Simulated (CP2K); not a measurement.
**CH6GaNO (SMILES NC[O][GaH2]): PM6**

Aim: the vertical singlet–triplet gap of CH6GaNO at PM6, from 2 runs. 

The results are computed with CP2K 2026.2.

2 further runs of the same task are left out: 2 set aside as unsound or not needed.

## 1. The system as given

The species is CH6GaNO (10 atoms), meant as a singlet with charge 0. SMILES: `NC[O][GaH2]`. The shape comes from GFN2-xTB, which is rough for such elements, and wasn't checked as a minimum. This is one conformer, not always the lowest.

Bond lengths: N1–C2 1.426 Å, C2–O3 1.426 Å, O3–Ga4 1.698 Å, N1–H5 1.015 Å, N1–H6 1.015 Å, C2–H7 1.095 Å, C2–H8 1.095 Å, Ga4–H9 1.546 Å, Ga4–H10 1.548 Å. Some angles: N1–C2–O3 113.3°, C2–O3–Ga4 172.7°, N1–C2–H7 108.6°, N1–C2–H8 108.6°, O3–C2–H7 108.5°, O3–C2–H8 108.3°, C2–N1–H5 110.7°, C2–N1–H6 110.7°, O3–Ga4–H9 116.2°, O3–Ga4–H10 118.3°.

## 2. Energy and forces at PM6

Input file calc.py:

```python
import numpy as np
from ase import Atoms
from ase.calculators.cp2k import CP2K

atoms = Atoms(['N', 'C', 'O', 'Ga', 'H', 'H', 'H', 'H', 'H', 'H'],
              positions=[(-0.816190, 1.450170, -0.704100),
                         (0.035500, 0.368620, -1.076960),
                         (0.329100, -0.516410, 0.001860),
                         (0.609750, -1.412280, 1.416530),
                         (-1.707900, 1.103470, -0.364220),
                         (-0.389660, 2.004600, 0.031870),
                         (0.977160, 0.780300, -1.455840),
                         (-0.456390, -0.205270, -1.869530),
                         (-0.290990, -2.650390, 1.630140),
                         (1.709640, -0.922820, 2.390250)])
atoms.set_cell([11.4, 12.7, 12.3])
atoms.center()
inp = """
&FORCE_EVAL
  METHOD Quickstep
  &DFT
    &QS
      METHOD PM6
      EPS_DEFAULT 1.0E-10
      &SE
        &COULOMB
          CUTOFF [angstrom] 50
          RC_RANGE [angstrom] 0
        &END COULOMB
        &EXCHANGE
          CUTOFF [angstrom] 50
          RC_RANGE [angstrom] 0
        &END EXCHANGE
      &END SE
    &END QS
    &POISSON
      PERIODIC NONE
      POISSON_SOLVER ANALYTIC
    &END POISSON
    &SCF
      SCF_GUESS ATOMIC
      EPS_SCF 1.0E-07
      MAX_SCF 30
      &OT
        MINIMIZER DIIS
        PRECONDITIONER FULL_SINGLE_INVERSE
      &END OT
      &OUTER_SCF
        EPS_SCF 1.0E-07
        MAX_SCF 10
      &END OUTER_SCF
    &END SCF
    &PRINT
      &MOMENTS
        PERIODIC F
        REFERENCE COM
        MAX_MOMENT 1
      &END MOMENTS
      &MO_CUBES
        NLUMO 5
        NHOMO -1
        WRITE_CUBE F
      &END MO_CUBES
      &HIRSHFELD OFF
      &END HIRSHFELD
    &END PRINT
  &END DFT
  &SUBSYS
  &END SUBSYS
&END FORCE_EVAL
"""
cp2k = CP2K(command="cp2k.psmp -s", label="mol", inp=inp, basis_set=None, basis_set_file=None, potential_file=None, pseudo_potential=None, xc=None, cutoff=None, max_scf=None, charge=None, uks=False,
            force_eval_method=None, print_level="LOW", poisson_solver=None, stress_tensor=False)
atoms.calc = cp2k
print("E / eV:", round(atoms.get_potential_energy(), 6))
forces = atoms.get_forces()
print(np.array2string(forces, precision=5, suppress_small=True))
print("largest force / (eV/A): %.4f" % np.linalg.norm(forces, axis=1).max())
```

Launch:

```bash
$ OMP_NUM_THREADS=1 python calc.py
```

The program printed:

```text
E / eV: -734.534059
[[-0.73753  0.63271  1.05932]
 [ 0.92815 -1.2044  -0.01048]
 [-0.65894  1.65849 -2.322  ]
 [ 0.47496 -1.70743  2.94085]
 [-0.25566  0.24261  0.07441]
 [-0.17079  0.31039  0.09322]
 [ 0.74493 -0.12957  0.01461]
 [-0.1024  -0.73061 -0.22162]
 [ 0.51734  0.98548 -0.56386]
 [-0.74006 -0.05767 -1.06445]]
largest force / (eV/A): 3.4336
```

mol.out (excerpt; [...] marks lines left out):

```text
CP2K| version string:                                       CP2K version 2026.2
[...]
 GLOBAL| Method name                                                        CP2K
[...]
 GLOBAL| Run type                                                   ENERGY_FORCE
[...]
 *** WARNING in qs_kind_types.F:2264 :: Information provided in the input ***
 *** file regarding BASIS for KIND <N> will be ignored!                   ***
 *** WARNING in qs_kind_types.F:2264 :: Information provided in the input ***
 *** file regarding BASIS for KIND <C> will be ignored!                   ***
 *** WARNING in qs_kind_types.F:2264 :: Information provided in the input ***
 *** file regarding BASIS for KIND <O> will be ignored!                   ***
 *** WARNING in qs_kind_types.F:2264 :: Information provided in the input ***
 *** file regarding BASIS for KIND <Ga> will be ignored!                  ***
 *** WARNING in qs_kind_types.F:2264 :: Information provided in the input ***
 *** file regarding BASIS for KIND <H> will be ignored!                   ***
[...]
                             - Atoms:                                         10
[...]
                             - Spherical basis functions:                     22
[...]
 Number of electrons:                                                         24
[...]
     1 OT DIIS     0.80E-01    0.0     0.32928982       -22.0968183739 -2.21E+01
[...]
    11 OT DIIS     0.80E-01    0.0     0.00000005       -26.9936311372 -9.45E-13
  *** SCF run converged in    11 steps ***
  Core-core repulsion energy [eV]:                           1470.85809830853168
  Core Hamiltonian energy [eV]:                             -1197.34650012875750
  Two-electron integral energy [eV]:                        -2016.09131347127209
  Electronic energy [eV]:                                   -2205.39215686439366
  Total energy [eV]:                                         -734.53405855586175
  Atomic reference energy [eV]:                               733.23411602991246
  Heat of formation [kcal/mol]:                               -29.97738917347702
[...]
 SE_DIPOLE| Moment [Debye]          0.10502719       0.30122176      -1.36186397
 SE_DIPOLE| Derivative [a.u.]       0.00000000       0.00000000       0.00000000
[...]
 ENERGY| Total FORCE_EVAL ( QS ) energy [hartree]            -26.993631137171491
[...]
```

It took 1.7 s on 1 thread of Intel Xeon 6975P-C (Granite Rapids), shared host; peak memory 0.18 GiB.

## 3. The triplet, same level

Input file calc.py:

```python
import numpy as np
from ase import Atoms
from ase.calculators.cp2k import CP2K

atoms = Atoms(['N', 'C', 'O', 'Ga', 'H', 'H', 'H', 'H', 'H', 'H'],
              positions=[(-0.816190, 1.450170, -0.704100),
                         (0.035500, 0.368620, -1.076960),
                         (0.329100, -0.516410, 0.001860),
                         (0.609750, -1.412280, 1.416530),
                         (-1.707900, 1.103470, -0.364220),
                         (-0.389660, 2.004600, 0.031870),
                         (0.977160, 0.780300, -1.455840),
                         (-0.456390, -0.205270, -1.869530),
                         (-0.290990, -2.650390, 1.630140),
                         (1.709640, -0.922820, 2.390250)])
atoms.set_cell([11.4, 12.7, 12.3])
atoms.center()
cp2k_input = """
&FORCE_EVAL
 METHOD Quickstep
 &DFT
  MULTIPLICITY 3
  UNRESTRICTED_KOHN_SHAM T
  &QS
   METHOD PM6
   EPS_DEFAULT 1.0E-10
   &SE
    &COULOMB
     CUTOFF [angstrom] 50
     RC_RANGE [angstrom] 0
    &END COULOMB
    &EXCHANGE
     CUTOFF [angstrom] 50
     RC_RANGE [angstrom] 0
    &END EXCHANGE
   &END SE
  &END QS
  &POISSON
   PERIODIC NONE
   POISSON_SOLVER ANALYTIC
  &END POISSON
  &SCF
   SCF_GUESS ATOMIC
   EPS_SCF 1.0E-07
   MAX_SCF 100
   ADDED_MOS 2
   &DIAGONALIZATION
    ALGORITHM STANDARD
   &END DIAGONALIZATION
   &MIXING
    METHOD DIRECT_P_MIXING
    ALPHA 0.4
   &END MIXING
  &END SCF
  &PRINT
   &MOMENTS
    PERIODIC F
    REFERENCE COM
    MAX_MOMENT 1
   &END MOMENTS
   &MO ON
    ENERGIES T
    OCCUPATION_NUMBERS T
    NDIGITS 6
    &EACH
     QS_SCF 0
    &END EACH
    ADD_LAST NUMERIC
   &END MO
   &HIRSHFELD OFF
   &END HIRSHFELD
  &END PRINT
 &END DFT
 ! structure
 &SUBSYS
 &END SUBSYS
&END FORCE_EVAL
"""
cp2k = CP2K(command="cp2k.psmp -s", label="job", inp=cp2k_input, basis_set=None, basis_set_file=None, potential_file=None, pseudo_potential=None, xc=None, cutoff=None, max_scf=None, charge=None, uks=False,
            force_eval_method=None, print_level="LOW", poisson_solver=None, stress_tensor=False)
atoms.calc = cp2k
print("E / eV:", round(atoms.get_potential_energy(), 6))
forces = atoms.get_forces()
print(np.array2string(forces, precision=5, suppress_small=True))
print("largest force / (eV/A): %.4f" % np.linalg.norm(forces, axis=1).max())
```

Launch:

```bash
$ OMP_NUM_THREADS=1 python calc.py
```

The program printed:

```text
E / eV: -731.617666
[[-1.13454  1.32161  0.70568]
 [ 0.28605 -0.20995 -0.8279 ]
 [-0.19761  1.6728  -3.02258]
 [ 0.75057 -2.74066  4.23185]
 [-0.17503  0.18871  0.09452]
 [-0.14449  0.1877   0.11186]
 [ 0.67685 -0.22167 -0.2002 ]
 [ 0.07997 -0.62826 -0.40354]
 [ 0.5339   0.73126 -0.07419]
 [-0.67569 -0.30153 -0.61549]]
largest force / (eV/A): 5.0974
```

job.out (excerpt; [...] marks lines left out):

```text
CP2K| version string:                                       CP2K version 2026.2
[...]
 GLOBAL| Method name                                                        CP2K
[...]
 GLOBAL| Run type                                                   ENERGY_FORCE
[...]
 *** WARNING in qs_kind_types.F:2264 :: Information provided in the input ***
 *** file regarding BASIS for KIND <N> will be ignored!                   ***
 *** WARNING in qs_kind_types.F:2264 :: Information provided in the input ***
 *** file regarding BASIS for KIND <C> will be ignored!                   ***
 *** WARNING in qs_kind_types.F:2264 :: Information provided in the input ***
 *** file regarding BASIS for KIND <O> will be ignored!                   ***
 *** WARNING in qs_kind_types.F:2264 :: Information provided in the input ***
 *** file regarding BASIS for KIND <Ga> will be ignored!                  ***
 *** WARNING in qs_kind_types.F:2264 :: Information provided in the input ***
 *** file regarding BASIS for KIND <H> will be ignored!                   ***
[...]
                             - Atoms:                                         10
[...]
                             - Spherical basis functions:                     22
[...]
 Number of electrons:                                                         13
[...]
     1 P_Mix/Diag. 0.40E+00    0.0     0.40683118       -20.7128524617 -2.07E+01
[...]
    35 DIIS/Diag.  0.58E-07    0.0     0.00000008       -26.8864556753 -7.11E-15
  *** SCF run converged in    35 steps ***
  Core-core repulsion energy [eV]:                           1470.85809830853168
  Core Hamiltonian energy [eV]:                             -1172.49216607520952
  Two-electron integral energy [eV]:                        -2059.96719631356973
  Electronic energy [eV]:                                   -2202.47576423199462
  Total energy [eV]:                                         -731.61766592346271
  Atomic reference energy [eV]:                               733.23411602991246
  Heat of formation [kcal/mol]:                                37.27622795104893
[...]
 SE_DIPOLE| Moment [Debye]          0.01680410       0.26069929      -0.50734389
 SE_DIPOLE| Derivative [a.u.]       0.00000000       0.00000000       0.00000000
 ENERGY| Total FORCE_EVAL ( QS ) energy [hartree]            -26.886455675321649
[...]
```

Wall time 1.5 s (1 thread of Intel Xeon 6975P-C (Granite Rapids), shared host); peak memory 0.18 GiB.

## 4. Outcome

Level: PM6.

```
                                        quantity           value
                           singlet: total energy    -26.99363 Eh
                          singlet: dipole moment          1.40 D
                      singlet: heat of formation  -30.0 kcal/mol
                           triplet: total energy    -26.88646 Eh
                          triplet: dipole moment          0.57 D
     triplet: HOMO energy (highest over α and β)        -7.13 eV
      triplet: LUMO energy (lowest over α and β)        -1.94 eV
                      triplet: heat of formation   37.3 kcal/mol
vertical energy of the triplet above the singlet        2.916 eV
```

At this shape the triplet lies 2.92 eV (281 kJ/mol) above the singlet.
